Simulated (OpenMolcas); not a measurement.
**C2H3I (vinyl iodide): levels of theory compared**

Wanted: a comparison of 6 runs (B2PLYP/def2-SVP, BHLYP/def2-SVP, BLYP/def2-SVP, M06-L/def2-SVP, SVWN5/def2-SVP, MP2/def2-SVP) of C2H3I (vinyl iodide). 

The results are computed with OpenMolcas 26.06.

## Step 1: The system as given

C2H3I: 6 atoms, total charge 0, spin state singlet. SMILES: `C=CI`. Geometry: relaxed at PBE0-D4/def2-TZVP.

Bond lengths: C1–C2 1.320 Å, C2–I3 2.078 Å, C1–H4 1.083 Å, C1–H5 1.086 Å, C2–H6 1.082 Å. Angles: C1–C2–I3 123.7°, C1–C2–H6 123.5°, I3–C2–H6 112.8°, C2–C1–H4 122.8°, C2–C1–H5 119.6°, H4–C1–H5 117.7°.

## Step 2: A single-point energy at B2PLYP/def2-SVP (core potential) (run 1)

File mol.input:

```
>>> EXPORT MOLCAS_PRINT=2

&GATEWAY
 BASLIB
 $CurrDir
 COORD
 6
 angstrom
 C       -0.622970       0.068690      -0.457440
 C        0.372870       0.151340       0.404440
 I        1.844550      -1.301740       0.608640
 H       -0.748780      -0.771200      -1.129510
 H       -1.355590       0.868170      -0.507340
 H        0.509920       0.984730       1.081200
 BASIS
 def2-SVP
 GROUP
 NoSym

&SEWARD
 GRIDINPUT
 Grid=UltraFine
 End of Grid

&SCF
 KSDFT
 B2PLYP_SCF
 THRESHOLDS
 1e-10 1e-07 1e-07 1e-05
 PRORBITALS
 1 1

&MBPT2
 FROZEN
 6
```

The basis set def2-SVP is read from a file made from the Basis Set Exchange's data (not shown).

On the command line:

```
$ export MOLCAS_MEM=1860
$ pymolcas mol.input > mol.log
```

Log:

```text
--- Start Module: gateway ---
[...]
--- Stop Module: gateway /rc=_RC_ALL_IS_WELL_ ---
[...]
      Basis functions           69
[...]
--- Start Module: scf ---
[...]
       Convergence after  14 Iterations
[...]
::    Total KS-DFT energy                            -375.1206490902
[...]
      Total spin, S                                     0.0000000000
[...]
      Total electronic charge=   40.000000
      Total            charge=   -0.000000
[...]
      Dipole Moment (debye):
      Origin of the operator (angstrom)=    1.4908   -1.0490    0.4940
                   X= -9.7150E-01               Y=  7.8700E-01               Z= -2.5166E-01           Total=  1.2753E+00
      Quadrupole Moment (debye*angstrom):
[...]
--- Stop Module: scf /rc=_RC_ALL_IS_WELL_ ---
[...]
--- Start Module: mbpt2 ---
[...]
 ###    WARNING: MP2 implementation intended for RHF references only         ###
 ###############################################################################
MBPT2 WARNING: Reference function according to RunFile:KS-DFT
I'll assume you know what you're doing and continue
WARNING!
Default frozen orbitals as non valence orbitals is overwritten by user input.
Default values:   2
[...]
       Reference weight ( Cref**2 )         =        0.80236
::    Total MBPT2 energy                             -375.6001556314
[...]
      Total MBPT2 calculations                           0.11      0.14
--- Stop Module: mbpt2 /rc=_RC_ALL_IS_WELL_ ---
[...]
```

Run time: 14 s. Hardware: 1 thread of Arm Neoverse V2, shared host; peak memory 0.41 GiB.

## Step 3: Energy and forces at BHLYP/def2-SVP (core potential) (run 2)

File run.input:

```
&GATEWAY
 BasLib
 $CurrDir
 Coord
 6
 angstrom
 C       -0.622970       0.068690      -0.457440
 C        0.372870       0.151340       0.404440
 I        1.844550      -1.301740       0.608640
 H       -0.748780      -0.771200      -1.129510
 H       -1.355590       0.868170      -0.507340
 H        0.509920       0.984730       1.081200
 Basis
 def2-SVP
 Group
 NoSym

&SEWARD
 GridInput
 Grid=UltraFine
 End of Grid

&SCF
 KSDFT
 HYB_GGA_XC_BHANDHLYP
 Thresholds
 1e-10 1e-07 1e-07 1e-05
 PrOrbitals
 1 2

&ALASKA
```

The basis set def2-SVP is read from a file made from the Basis Set Exchange's data (not shown).

On the command line:

```
$ export MOLCAS_MEM=1860
$ pymolcas run.input > run.log
```

Log:

```text
--- Start Module: gateway ---
[...]
--- Stop Module: gateway /rc=_RC_ALL_IS_WELL_ ---
[...]
      Basis functions           69
[...]
--- Start Module: scf ---
[...]
       Convergence after  14 Iterations
[...]
::    Total KS-DFT energy                            -375.5224937723
[...]
      Total spin, S                                     0.0000000000
[...]
      Total electronic charge=   40.000000
      Total            charge=   -0.000000
[...]
      Dipole Moment (debye):
      Origin of the operator (angstrom)=    1.4908   -1.0490    0.4940
                   X= -9.5640E-01               Y=  7.7627E-01               Z= -2.4673E-01           Total=  1.2562E+00
      Quadrupole Moment (debye*angstrom):
[...]
--- Stop Module: scf /rc=_RC_ALL_IS_WELL_ ---
[...]
--- Start Module: alaska ---
[...]
 *              Molecular gradients               *
 **************************************************
  Irreducible representation: a
 ------------------------------------------------------------------------------------------
                              X                       Y                       Z
 ------------------------------------------------------------------------------------------
  C1                2.78728948988061E-05   -1.26432960970813E-03   -8.38670535774355E-04
  C2                3.06550518338733E-03   -1.95957947461167E-03    1.14896103453432E-03
  I3               -4.63991825502319E-03    4.32158553257800E-03   -8.18875013612885E-04
  H4                2.41321498153590E-04    8.52647325940037E-04    7.74357216693389E-04
  H5                6.81884041150216E-04   -6.05795938984688E-04    1.42924806763089E-04
  H6                6.23334637384065E-04   -1.34452783533412E-03   -4.08697508610167E-04
 ------------------------------------------------------------------------------------------
[...]
```

Wall time 17 s (1 thread of Arm Neoverse V2, shared host); peak memory 0.41 GiB.

Runs 3 to 5 aren't shown in full; the table further down has their settings and results.

## Step 4: The energy at MP2/def2-SVP (core potential) (run 6)

File test.inp:

```
&GATEWAY
 BasLib
 $CurrDir
 BasisSet
 C.def2-SVP....
 C1 -0.622970 0.068690 -0.457440 angstrom
 C2 0.372870 0.151340 0.404440 angstrom
 End of Basis
 BasisSet
 I.def2-SVP....
 I3 1.844550 -1.301740 0.608640 angstrom
 End of Basis
 BasisSet
 H.def2-SVP....
 H4 -0.748780 -0.771200 -1.129510 angstrom
 H5 -1.355590 0.868170 -0.507340 angstrom
 H6 0.509920 0.984730 1.081200 angstrom
 End of Basis

&SEWARD

&SCF
 Thresholds
 1e-10 1e-07 1e-07 1e-05
 PrOrbitals
 1 2

&MBPT2
 Frozen
 6
```

The basis set def2-SVP is read from a file made from the Basis Set Exchange's data (not shown).

On the command line:

```
$ export MOLCAS_MEM=1860
$ pymolcas test.inp > test.log
```

Log:

```text
--- Start Module: gateway ---
[...]
--- Stop Module: gateway /rc=_RC_ALL_IS_WELL_ ---
[...]
      Basis functions           69
[...]
--- Start Module: scf ---
[...]
       Convergence after  13 Iterations
[...]
::    Total SCF energy                               -374.0413580107
[...]
      Total spin, S                                     0.0000000000
[...]
      Total electronic charge=   40.000000
      Total            charge=   -0.000000
[...]
      Dipole Moment (debye):
      Origin of the operator (angstrom)=    1.4908   -1.0490    0.4940
                   X= -1.1323E+00               Y=  8.8282E-01               Z= -3.1667E-01           Total=  1.4703E+00
      Quadrupole Moment (debye*angstrom):
[...]
--- Stop Module: scf /rc=_RC_ALL_IS_WELL_ ---
[...]
--- Start Module: mbpt2 ---
[...]
WARNING!
Default frozen orbitals as non valence orbitals is overwritten by user input.
Default values:   2
[...]
       Reference weight ( Cref**2 )         =        0.86530
::    Total MBPT2 energy                             -374.4294684441
[...]
      Total MBPT2 calculations                           0.12      0.14
--- Stop Module: mbpt2 /rc=_RC_ALL_IS_WELL_ ---
[...]
```

Run time: 3.3 s. Hardware: 1 thread of Arm Neoverse V2, shared host; peak memory 0.41 GiB.

## Step 5: The series

| run | level | task | frozen core orbitals | energy (Eh) | dipole moment (D) of the reference | HOMO energy (eV) | LUMO energy (eV) | wall time |
| --- | --- | --- | --- | --- | --- | --- | --- | --- |
| 1 | B2PLYP/def2-SVP (core potential) | energy | 6 | -375.250116 | 1.28 | -7.81 | 0.98 | 14 s |
| 2 | BHLYP/def2-SVP (core potential) | gradient | – | -375.522494 | 1.26 | -7.90 | 0.66 | 17 s |
| 3 | BLYP/def2-SVP (core potential) | gradient | – | -375.526781 | 1.03 | -5.68 | -1.19 | 18 s |
| 4 | M06-L/def2-SVP (core potential) | gradient | – | -375.780340 | 0.99 | -6.01 | -1.09 | 22 s |
| 5 | SVWN5/def2-SVP (core potential) | gradient | – | -374.476000 | 1.13 | -6.05 | -1.52 | 13 s |
| 6 | MP2/def2-SVP (core potential) | energy | 6 | -374.429468 | 1.47 | -9.34 | 3.27 | 3.3 s |

## Step 6: Summary of results

| quantity | value |
| --- | --- |
| run 6: total energy | -374.42947 Eh |
| run 6: dipole moment (mean-field density) | 1.47 D |
| run 6: HOMO energy (Hartree–Fock orbitals) | -9.34 eV |
| run 6: LUMO energy (Hartree–Fock orbitals) | 3.27 eV |
| run 6: HOMO–LUMO gap (Hartree–Fock orbitals) | 12.61 eV |
| run 6: correlation energy (6 core orbitals frozen) | -388.1 mEh |

**Reading.** Over runs 1, 2, 3, 4, 5 the dipole moment (its size) runs from 0.99 D (M06-L/def2-SVP) to 1.28 D (B2PLYP/def2-SVP). A double hybrid's value is that of its SCF part. Over runs 1, 2, 3, 4, 5 the HOMO–LUMO gap runs from 4.48 eV (BLYP/def2-SVP) to 8.79 eV (B2PLYP/def2-SVP). For B2PLYP the log adds the whole second-order term; the table takes 0.27 of it, as the functional is defined. Totals of different functionals can't be ranked against each other. All runs together took 86 s, the longest 22 s.
